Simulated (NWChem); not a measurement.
# C3H6Si; SMILES C(C)#C[SiH3]

Computed with NWChem. Pople sets run with spherical d functions. Structure relaxed at the B3LYP/6-31G* (spherical d) level. Level: B3LYP/6-31G* with SMD (1 M gas to 1 M solution), gas-phase geometry. Reactions with the solvent are ignored.

For solvent toluene:

solvation free energy (kcal/mol): -2.3
cavity-dispersion-structure term (kcal/mol): -0.7
dipole in solution (D): 1.89

Problem. What are these values for solvent water?

Solution. 
| Item | Result |
|---|---|
| solvation free energy (kcal/mol) | 1.4 |
| cavity-dispersion-structure term (kcal/mol) | 4.3 |
| dipole in solution (D) | 2.16 |
